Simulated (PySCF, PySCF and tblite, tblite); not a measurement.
# C2H8BGe−: a scan of pyramidal angle, part 2 of 3

PySCF and tblite. Atoms count from 0. The steps go on from the part before.

## 10. Shieldings, coordinate held at -49.5: CAM-B3LYP/pcSseg-1

The job: settings as JSON, then the geometry in Å.

```
{"job": {"kind": "nmr", "xc": "CAM-B3LYP", "basis": "pcSseg-1", "every": 1, "pop": false}, "charge": -1, "multiplicity": 1}
C     -0.716250    -1.339916     0.051981
B      0.147674     0.012162    -0.027633
C     -0.790171     1.316560    -0.030560
Ge     2.054033     0.081964     0.557269
H     -0.108018    -2.247706     0.047164
H     -1.323586    -1.368902     0.964916
H     -1.418399    -1.420002    -0.784784
H     -1.399848     1.367833     0.879847
H     -0.233460     2.254849    -0.092360
H     -1.494228     1.305449    -0.869520
H      2.611141     1.211893    -0.439723
H      2.671143    -1.078943    -0.366550
```

Standard output:

```text
coarse grid: 42736 points
cycle   1  E = -2182.6288249532  dE = -6.431e-01  |g| = 8.511e-01  |ddm| = 2.974e+00
cycle   2  E = -2182.6481315935  dE = -1.931e-02  |g| = 6.987e-01  |ddm| = 1.158e+00
cycle   3  E = -2182.7066888897  dE = -5.856e-02  |g| = 9.226e-02  |ddm| = 5.374e-01
cycle   4  E = -2182.7084457892  dE = -1.757e-03  |g| = 2.156e-02  |ddm| = 1.565e-01
cycle   5  E = -2182.7085759556  dE = -1.302e-04  |g| = 5.670e-03  |ddm| = 3.593e-02
cycle   6  E = -2182.7085849051  dE = -8.950e-06  |g| = 1.220e-03  |ddm| = 8.715e-03
final grid: 89640 points
cycle   7  E = -2182.7085862839  dE = -3.918e-07  |g| = 1.044e-03  |ddm| = 4.296e-03
cycle   8  E = -2182.7085863142  dE = -3.022e-08  |g| = 1.042e-03  |ddm| = 2.315e-03
cycle   9  E = -2182.7085866174  dE = -3.032e-07  |g| = 1.151e-04  |ddm| = 1.148e-03
cycle  10  E = -2182.7085866209  dE = -3.542e-09  |g| = 3.569e-05  |ddm| = 1.906e-04
cycle  11  E = -2182.7085866224  dE = -1.435e-09  |g| = 1.514e-05  |ddm| = 2.304e-04
cycle  12  E = -2182.7085866225  dE = -9.641e-11  |g| = 3.647e-06  |ddm| = 3.726e-05
converged SCF energy = -2182.7085866225

GIAO shielding tensors (ppm)
atom      isotropic    diamagn.    paramagn.     s11        s22        s33       span
  0 C      165.661     248.290     -82.629    150.444    164.261    182.278     31.834
  1 B      -27.238     188.382    -215.620   -211.168      2.399    127.053    338.221
  2 C      165.682     248.271     -82.590    150.425    164.357    182.262     31.836
  3 Ge    1735.895    2755.030   -1019.135   1619.018   1650.465   1938.202    319.183
  4 H       29.906      31.533      -1.627     26.100     30.605     33.012      6.912
  5 H       31.285      31.099       0.185     28.361     29.537     35.956      7.595
  6 H       31.516      31.320       0.196     27.803     30.814     35.932      8.128
  7 H       31.285      31.086       0.199     28.362     29.537     35.957      7.596
  8 H       29.907      31.509      -1.602     26.104     30.603     33.012      6.908
  9 H       31.514      31.306       0.208     27.802     30.810     35.931      8.129
 10 H       29.113      29.529      -0.416     22.937     26.180     38.222     15.285
 11 H       29.115      29.531      -0.416     22.934     26.196     38.214     15.280
```

Wall time 10 s (1 thread of Intel Xeon 6975P-C, shared host); peak memory 0.71 GiB.

This run: HOMO -1.21 eV, LUMO 5.21 eV.

## 11. Shieldings, coordinate held at -19.6: CAM-B3LYP/pcSseg-1

The job: settings as JSON, then the geometry in Å.

```
{"job": {"kind": "nmr", "xc": "CAM-B3LYP", "basis": "pcSseg-1", "every": 1, "pop": false}, "charge": -1, "multiplicity": 1}
C     -0.754668    -1.373598     0.059769
B      0.057751     0.005259    -0.155404
C     -0.833232     1.345560    -0.024247
Ge     1.911883     0.064408     0.084814
H     -0.091852    -2.242516     0.083600
H     -1.329404    -1.389573     0.994893
H     -1.480619    -1.554534    -0.742211
H     -1.402577     1.390706     0.913272
H     -0.223450     2.251896    -0.065413
H     -1.573487     1.428234    -0.829156
H      2.837809     1.264907    -0.252201
H      2.900067    -1.104512    -0.177914
```

Standard output:

```text
coarse grid: 42736 points
cycle   1  E = -2182.6096019501  dE = -5.061e-01  |g| = 9.041e-01  |ddm| = 3.006e+00
cycle   2  E = -2182.6018145697  dE =  7.787e-03  |g| = 8.315e-01  |ddm| = 1.220e+00
cycle   3  E = -2182.7037307134  dE = -1.019e-01  |g| = 1.048e-01  |ddm| = 7.067e-01
cycle   4  E = -2182.7066035757  dE = -2.873e-03  |g| = 2.581e-02  |ddm| = 1.504e-01
cycle   5  E = -2182.7068344115  dE = -2.308e-04  |g| = 5.268e-03  |ddm| = 4.231e-02
cycle   6  E = -2182.7068432298  dE = -8.818e-06  |g| = 1.598e-03  |ddm| = 8.888e-03
final grid: 89640 points
cycle   7  E = -2182.7068141799  dE = -6.074e-07  |g| = 1.362e-03  |ddm| = 4.431e-03
cycle   8  E = -2182.7068142907  dE = -1.109e-07  |g| = 1.378e-03  |ddm| = 2.737e-03
cycle   9  E = -2182.7068147189  dE = -4.282e-07  |g| = 1.034e-04  |ddm| = 1.336e-03
cycle  10  E = -2182.7068147247  dE = -5.818e-09  |g| = 6.261e-05  |ddm| = 2.498e-04
cycle  11  E = -2182.7068147269  dE = -2.235e-09  |g| = 2.697e-05  |ddm| = 2.240e-04
cycle  12  E = -2182.7068147272  dE = -2.956e-10  |g| = 4.899e-06  |ddm| = 7.667e-05
converged SCF energy = -2182.7068147272

GIAO shielding tensors (ppm)
atom      isotropic    diamagn.    paramagn.     s11        s22        s33       span
  0 C      172.492     246.413     -73.921    160.467    173.453    183.558     23.091
  1 B       37.187     191.018    -153.832    -69.062     53.391    127.232    196.294
  2 C      172.515     246.379     -73.864    160.452    173.522    183.570     23.118
  3 Ge    1602.753    2757.220   -1154.468   1434.058   1558.092   1816.108    382.050
  4 H       30.588      31.369      -0.781     26.038     31.396     34.330      8.292
  5 H       31.313      30.825       0.488     28.204     28.786     36.949      8.745
  6 H       31.614      30.646       0.968     28.456     29.131     37.255      8.799
  7 H       31.303      30.802       0.501     28.181     28.780     36.949      8.767
  8 H       30.589      31.336      -0.747     26.046     31.373     34.347      8.301
  9 H       31.621      30.638       0.983     28.448     29.163     37.251      8.803
 10 H       28.392      30.657      -2.265     22.307     23.903     38.967     16.660
 11 H       28.402      30.666      -2.264     22.314     23.928     38.964     16.650
```

Run time: 10 s. Hardware: 1 thread of Intel Xeon 6975P-C, shared host; peak memory 0.78 GiB.

In short: HOMO -0.67 eV, LUMO 6.01 eV.

## 12. Shieldings, coordinate held at 19.6: CAM-B3LYP/pcSseg-1

The job: settings as JSON, then the geometry in Å.

```
{"job": {"kind": "nmr", "xc": "CAM-B3LYP", "basis": "pcSseg-1", "every": 1, "pop": false}, "charge": -1, "multiplicity": 1}
C     -0.752117    -1.369942     0.097486
B      0.075838     0.016686     0.130706
C     -0.829910     1.349470     0.014130
Ge     1.892362     0.049580    -0.314346
H     -0.096606    -2.243645     0.051184
H     -1.378935    -1.495711     0.988598
H     -1.432506    -1.441097    -0.761048
H     -1.460904     1.496535     0.899119
H     -0.225000     2.253981    -0.091290
H     -1.515457     1.327841    -0.843017
H      2.849302     1.262709    -0.160071
H      2.903240    -1.108120    -0.086075
```

Standard output:

```text
coarse grid: 42736 points
cycle   1  E = -2182.6097563016  dE = -5.080e-01  |g| = 9.039e-01  |ddm| = 3.005e+00
cycle   2  E = -2182.6020343483  dE =  7.722e-03  |g| = 8.311e-01  |ddm| = 1.219e+00
cycle   3  E = -2182.7037805761  dE = -1.017e-01  |g| = 1.047e-01  |ddm| = 7.054e-01
cycle   4  E = -2182.7066487193  dE = -2.868e-03  |g| = 2.578e-02  |ddm| = 1.502e-01
cycle   5  E = -2182.7068790714  dE = -2.304e-04  |g| = 5.269e-03  |ddm| = 4.221e-02
cycle   6  E = -2182.7068878876  dE = -8.816e-06  |g| = 1.597e-03  |ddm| = 8.874e-03
final grid: 89640 points
cycle   7  E = -2182.7068833710  dE = -5.982e-07  |g| = 1.365e-03  |ddm| = 4.520e-03
cycle   8  E = -2182.7068834812  dE = -1.101e-07  |g| = 1.380e-03  |ddm| = 2.740e-03
cycle   9  E = -2182.7068839103  dE = -4.292e-07  |g| = 1.032e-04  |ddm| = 1.337e-03
cycle  10  E = -2182.7068839161  dE = -5.730e-09  |g| = 6.180e-05  |ddm| = 2.489e-04
cycle  11  E = -2182.7068839183  dE = -2.193e-09  |g| = 2.676e-05  |ddm| = 2.245e-04
cycle  12  E = -2182.7068839186  dE = -2.869e-10  |g| = 4.892e-06  |ddm| = 7.704e-05
converged SCF energy = -2182.7068839186

GIAO shielding tensors (ppm)
atom      isotropic    diamagn.    paramagn.     s11        s22        s33       span
  0 C      172.416     246.398     -73.981    160.351    173.309    183.590     23.239
  1 B       37.329     190.977    -153.648    -68.762     53.540    127.210    195.971
  2 C      172.524     246.341     -73.818    160.357    173.599    183.615     23.258
  3 Ge    1602.416    2757.209   -1154.793   1433.570   1558.223   1815.456    381.886
  4 H       30.600      31.370      -0.770     26.059     31.386     34.355      8.296
  5 H       31.605      30.655       0.950     28.453     29.118     37.244      8.791
  6 H       31.325      30.821       0.504     28.235     28.790     36.952      8.717
  7 H       31.602      30.624       0.978     28.461     29.096     37.249      8.788
  8 H       30.597      31.322      -0.725     26.060     31.353     34.379      8.319
  9 H       31.332      30.798       0.534     28.242     28.796     36.958      8.717
 10 H       28.388      30.649      -2.262     22.305     23.881     38.976     16.671
 11 H       28.398      30.650      -2.252     22.311     23.942     38.943     16.632
```

It took 10 s on 1 thread of Intel Xeon 6975P-C, shared host; peak memory 0.71 GiB.

In short: HOMO -0.67 eV, LUMO 6.01 eV.

## 13. Shieldings, coordinate held at 49.5: CAM-B3LYP/pcSseg-1

The job: settings as JSON, then the geometry in Å.

```
{"job": {"kind": "nmr", "xc": "CAM-B3LYP", "basis": "pcSseg-1", "every": 1, "pop": false}, "charge": -1, "multiplicity": 1}
C     -0.715781    -1.346608     0.061402
B      0.145402     0.006518    -0.012584
C     -0.783326     1.315041     0.032443
Ge     1.989532     0.039114    -0.774746
H     -0.108947    -2.245978     0.193281
H     -1.451583    -1.329409     0.872805
H     -1.283983    -1.484013    -0.866176
H     -1.139378     1.488553     1.053451
H     -0.259410     2.223054    -0.274374
H     -1.679827     1.230145    -0.594940
H      2.617022     1.247785     0.079990
H      2.698629    -1.045368     0.175646
```

Standard output:

```text
coarse grid: 42736 points
cycle   1  E = -2182.6291315665  dE = -6.423e-01  |g| = 8.504e-01  |ddm| = 2.971e+00
cycle   2  E = -2182.6487522197  dE = -1.962e-02  |g| = 6.968e-01  |ddm| = 1.149e+00
cycle   3  E = -2182.7068657289  dE = -5.811e-02  |g| = 9.189e-02  |ddm| = 5.309e-01
cycle   4  E = -2182.7085999712  dE = -1.734e-03  |g| = 2.138e-02  |ddm| = 1.558e-01
cycle   5  E = -2182.7087267184  dE = -1.267e-04  |g| = 5.664e-03  |ddm| = 3.533e-02
cycle   6  E = -2182.7087355859  dE = -8.868e-06  |g| = 1.226e-03  |ddm| = 8.749e-03
final grid: 89640 points
cycle   7  E = -2182.7087588664  dE = -3.819e-07  |g| = 1.040e-03  |ddm| = 4.551e-03
cycle   8  E = -2182.7087588936  dE = -2.723e-08  |g| = 1.037e-03  |ddm| = 2.310e-03
cycle   9  E = -2182.7087591955  dE = -3.019e-07  |g| = 1.108e-04  |ddm| = 1.145e-03
cycle  10  E = -2182.7087591987  dE = -3.233e-09  |g| = 3.475e-05  |ddm| = 1.894e-04
cycle  11  E = -2182.7087592000  dE = -1.255e-09  |g| = 1.422e-05  |ddm| = 2.268e-04
cycle  12  E = -2182.7087592001  dE = -7.367e-11  |g| = 3.445e-06  |ddm| = 3.384e-05
converged SCF energy = -2182.7087592001

GIAO shielding tensors (ppm)
atom      isotropic    diamagn.    paramagn.     s11        s22        s33       span
  0 C      165.569     248.429     -82.861    149.750    164.685    182.272     32.522
  1 B      -27.027     188.298    -215.326   -209.490      1.279    127.129    336.620
  2 C      165.623     248.236     -82.613    151.006    164.501    181.360     30.354
  3 Ge    1738.464    2755.122   -1016.657   1615.625   1663.819   1935.948    320.323
  4 H       29.897      31.490      -1.593     25.974     30.636     33.082      7.109
  5 H       31.444      31.418       0.026     27.757     30.829     35.746      7.990
  6 H       31.261      30.989       0.272     28.288     29.549     35.948      7.660
  7 H       31.482      31.080       0.402     27.909     30.523     36.015      8.106
  8 H       29.941      31.548      -1.607     26.132     30.704     32.987      6.855
  9 H       31.349      31.254       0.096     28.107     29.928     36.013      7.906
 10 H       29.132      29.547      -0.415     23.030     26.287     38.078     15.048
 11 H       29.119      29.557      -0.438     22.890     26.137     38.329     15.439
```

Run time: 9.9 s. Hardware: 1 thread of Intel Xeon 6975P-C, shared host; peak memory 0.78 GiB.

In short: HOMO -1.21 eV, LUMO 5.26 eV.

## 14. Couplings, coordinate held at -59.3: B3LYP/pcseg-1+pcJ-1

The job: settings as JSON, then the geometry in Å.

```
{"job": {"kind": "j", "xc": "B3LYP", "basis": {"default": "pcseg-1", "H": "pcJ-1", "B": "pcJ-1"}, "nuclei": ["H", "B"], "every": 2, "pop": false}, "charge": -1, "multiplicity": 1}
C     -0.662330    -1.339988     0.050967
B      0.175856     0.017974     0.177910
C     -0.735358     1.317587    -0.029089
Ge     2.176252     0.090993     0.751206
H     -0.038804    -2.234161    -0.001253
H     -1.303732    -1.451202     0.933228
H     -1.328677    -1.357324    -0.818339
H     -1.383666     1.446627     0.845550
H     -0.161297     2.239448    -0.135879
H     -1.399628     1.245862    -0.897064
H      2.307356     1.143796    -0.517599
H      2.368542    -1.034759    -0.444979
```

Standard output:

```text
coarse grid: 42736 points
cycle   1  E = -2182.6129014279  dE = -7.261e-01  |g| = 5.317e-01  |ddm| = 2.838e+00
cycle   2  E = -2182.5609039527  dE =  5.200e-02  |g| = 6.843e-01  |ddm| = 1.820e+00
cycle   3  E = -2182.7019576049  dE = -1.411e-01  |g| = 7.647e-02  |ddm| = 1.001e+00
cycle   4  E = -2182.7042329793  dE = -2.275e-03  |g| = 3.171e-02  |ddm| = 2.008e-01
cycle   5  E = -2182.7045861944  dE = -3.532e-04  |g| = 5.563e-03  |ddm| = 4.941e-02
cycle   6  E = -2182.7045966121  dE = -1.042e-05  |g| = 1.727e-03  |ddm| = 1.237e-02
cycle   7  E = -2182.7045976262  dE = -1.014e-06  |g| = 1.594e-04  |ddm| = 2.895e-03
final grid: 89640 points
cycle   8  E = -2182.7045920312  dE = -5.044e-08  |g| = 1.524e-04  |ddm| = 1.766e-03
cycle   9  E = -2182.7045920293  dE =  1.885e-09  |g| = 1.598e-04  |ddm| = 5.536e-04
cycle  10  E = -2182.7045920390  dE = -9.714e-09  |g| = 3.188e-05  |ddm| = 3.143e-04
cycle  11  E = -2182.7045920393  dE = -3.611e-10  |g| = 5.912e-06  |ddm| = 5.305e-05
converged SCF energy = -2182.7045920393

Indirect spin-spin couplings (Hz)
  i      j    bonds     total        FC       PSO       DSO        SD
  1 B    4 H    2     -6.033    -5.627    -0.437    -0.045     0.077
  1 B    5 H    2     -4.172    -4.438     0.075     0.003     0.188
  1 B    6 H    2     -2.899    -2.850    -0.055    -0.100     0.105
  1 B    7 H    2     -4.164    -4.430     0.075     0.002     0.188
  1 B    8 H    2     -6.043    -5.638    -0.438    -0.045     0.077
  1 B    9 H    2     -2.901    -2.852    -0.055    -0.100     0.105
  1 B   10 H    2     -8.292    -8.095    -0.534     0.361    -0.024
  1 B   11 H    2     -8.271    -8.069    -0.536     0.357    -0.024
  4 H    5 H    2    -15.170   -15.012     2.191    -2.348         -
  4 H    6 H    2    -10.904   -10.669     2.189    -2.424         -
  4 H    7 H    4     -0.677    -0.391     1.044    -1.330         -
  4 H    8 H    4      2.077     2.460     1.091    -1.475         -
  4 H    9 H    4     -0.233     0.004     0.941    -1.178         -
  4 H   10 H    4     -0.824    -0.076     0.348    -1.096         -
  4 H   11 H    4      2.382     1.042    -0.734     2.074         -
  5 H    6 H    2    -16.816   -16.656     2.188    -2.347         -
  5 H    7 H    4      1.977     1.627    -0.400     0.750         -
  5 H    8 H    4     -0.676    -0.390     1.044    -1.330         -
  5 H    9 H    4      1.265     1.280     0.436    -0.450         -
  5 H   10 H    4      1.054     1.816     0.704    -1.465         -
  5 H   11 H    4      7.013     7.090     0.647    -0.724         -
  6 H    7 H    4      1.265     1.280     0.435    -0.450         -
  6 H    8 H    4     -0.234     0.004     0.941    -1.179         -
  6 H    9 H    4      0.166    -0.333    -0.807     1.306         -
  6 H   10 H    4      6.112     6.274     0.420    -0.582         -
  6 H   11 H    4      0.270    -0.078     0.346     0.002         -
  7 H    8 H    2    -15.164   -15.006     2.192    -2.349         -
  7 H    9 H    2    -16.815   -16.655     2.189    -2.349         -
  7 H   10 H    4      7.090     7.170     0.649    -0.729         -
  7 H   11 H    4      1.001     1.765     0.703    -1.467         -
  8 H    9 H    2    -10.901   -10.666     2.190    -2.426         -
  8 H   10 H    4      2.382     1.044    -0.731     2.069         -
  8 H   11 H    4     -0.826    -0.069     0.350    -1.108         -
  9 H   10 H    4      0.295    -0.055     0.344     0.007         -
  9 H   11 H    4      6.085     6.251     0.422    -0.588         -
 10 H   11 H    2    -10.840   -11.796     0.051     0.905         -
```

Wall time 13 s (1 thread of Intel Xeon 6975P-C, shared host); peak memory 0.86 GiB.

Key values: HOMO -0.25 eV, LUMO 4.05 eV.

## 15. Couplings, coordinate held at 0: B3LYP/pcseg-1+pcJ-1

The job: settings as JSON, then the geometry in Å.

```
{"job": {"kind": "j", "xc": "B3LYP", "basis": {"default": "pcseg-1", "H": "pcJ-1", "B": "pcJ-1"}, "nuclei": ["H", "B"], "every": 2, "pop": false}, "charge": -1, "multiplicity": 1}
C     -0.757811    -1.383768     0.080312
B      0.054024     0.009288    -0.010934
C     -0.834861     1.357523    -0.006770
Ge     1.898263     0.056521    -0.112933
H     -0.089556    -2.248782     0.065567
H     -1.356925    -1.464684     0.996773
H     -1.463237    -1.518720    -0.750005
H     -1.435180     1.466408     0.905799
H     -0.217662     2.256370    -0.083450
H     -1.549282     1.396821    -0.839212
H      2.855276     1.251993    -0.205521
H      2.916962    -1.090567    -0.129301
```

Standard output:

```text
coarse grid: 42736 points
cycle   1  E = -2182.5753944512  dE = -5.020e-01  |g| = 6.371e-01  |ddm| = 2.963e+00
cycle   2  E = -2182.3540518515  dE =  2.213e-01  |g| = 1.014e+00  |ddm| = 2.270e+00
cycle   3  E = -2182.7049263849  dE = -3.509e-01  |g| = 8.614e-02  |ddm| = 1.581e+00
cycle   4  E = -2182.7071587138  dE = -2.232e-03  |g| = 5.731e-02  |ddm| = 2.273e-01
cycle   5  E = -2182.7083821714  dE = -1.223e-03  |g| = 7.438e-03  |ddm| = 8.401e-02
cycle   6  E = -2182.7084005131  dE = -1.834e-05  |g| = 2.016e-03  |ddm| = 1.383e-02
cycle   7  E = -2182.7084017052  dE = -1.192e-06  |g| = 4.563e-04  |ddm| = 3.385e-03
final grid: 89640 points
cycle   8  E = -2182.7083851210  dE = -1.545e-08  |g| = 5.009e-04  |ddm| = 2.410e-03
cycle   9  E = -2182.7083850061  dE =  1.149e-07  |g| = 7.588e-04  |ddm| = 1.793e-03
cycle  10  E = -2182.7083851972  dE = -1.911e-07  |g| = 1.281e-04  |ddm| = 1.122e-03
cycle  11  E = -2182.7083852033  dE = -6.081e-09  |g| = 8.389e-06  |ddm| = 1.778e-04
cycle  12  E = -2182.7083852033  dE = -1.137e-11  |g| = 3.117e-06  |ddm| = 1.176e-05
converged SCF energy = -2182.7083852033

Indirect spin-spin couplings (Hz)
  i      j    bonds     total        FC       PSO       DSO        SD
  1 B    4 H    2     -5.685    -5.794    -0.118     0.112     0.116
  1 B    5 H    2     -5.975    -6.319     0.114     0.068     0.162
  1 B    6 H    2     -5.926    -6.267     0.114     0.066     0.161
  1 B    7 H    2     -5.964    -6.308     0.116     0.067     0.162
  1 B    8 H    2     -5.661    -5.770    -0.117     0.110     0.116
  1 B    9 H    2     -5.921    -6.261     0.113     0.066     0.161
  1 B   10 H    2     18.953    21.015    -0.587    -1.560     0.085
  1 B   11 H    2     18.910    20.967    -0.587    -1.556     0.085
  4 H    5 H    2    -13.491   -13.405     2.160    -2.245         -
  4 H    6 H    2    -13.500   -13.417     2.156    -2.240         -
  4 H    7 H    4     -0.597    -0.346     0.965    -1.217         -
  4 H    8 H    4      1.316     1.746     1.093    -1.524         -
  4 H    9 H    4     -0.571    -0.323     0.962    -1.211         -
  4 H   10 H    4     -0.636     2.047     0.422    -3.106         -
  4 H   11 H    4      0.303    -0.135    -0.425     0.862         -
  5 H    6 H    2    -16.768   -16.658     2.161    -2.271         -
  5 H    7 H    4     -1.800    -2.162    -0.443     0.804         -
  5 H    8 H    4     -0.594    -0.342     0.967    -1.219         -
  5 H    9 H    4     -1.637    -1.622     0.439    -0.454         -
  5 H   10 H    4     -1.850    -0.181     0.605    -2.274         -
  5 H   11 H    4     -2.239    -1.536     0.490    -1.193         -
  6 H    7 H    4     -1.659    -1.639     0.448    -0.468         -
  6 H    8 H    4     -0.578    -0.329     0.960    -1.208         -
  6 H    9 H    4     -1.717    -2.086    -0.461     0.831         -
  6 H   10 H    4     -1.748    -0.084     0.607    -2.271         -
  6 H   11 H    4     -2.228    -1.520     0.496    -1.204         -
  7 H    8 H    2    -13.557   -13.474     2.159    -2.243         -
  7 H    9 H    2    -16.803   -16.694     2.161    -2.270         -
  7 H   10 H    4     -2.247    -1.542     0.489    -1.193         -
  7 H   11 H    4     -1.886    -0.218     0.604    -2.271         -
  8 H    9 H    2    -13.501   -13.417     2.157    -2.241         -
  8 H   10 H    4      0.295    -0.132    -0.420     0.847         -
  8 H   11 H    4     -0.643     2.035     0.423    -3.102         -
  9 H   10 H    4     -2.225    -1.512     0.499    -1.212         -
  9 H   11 H    4     -1.715    -0.056     0.608    -2.267         -
 10 H   11 H    2     12.722    14.717     0.647    -2.641         -
```

It took 14 s on 1 thread of Intel Xeon 6975P-C, shared host; peak memory 0.82 GiB.

Key values: HOMO 0.67 eV, LUMO 5.22 eV.

(Part 2 of 3 ends here.)
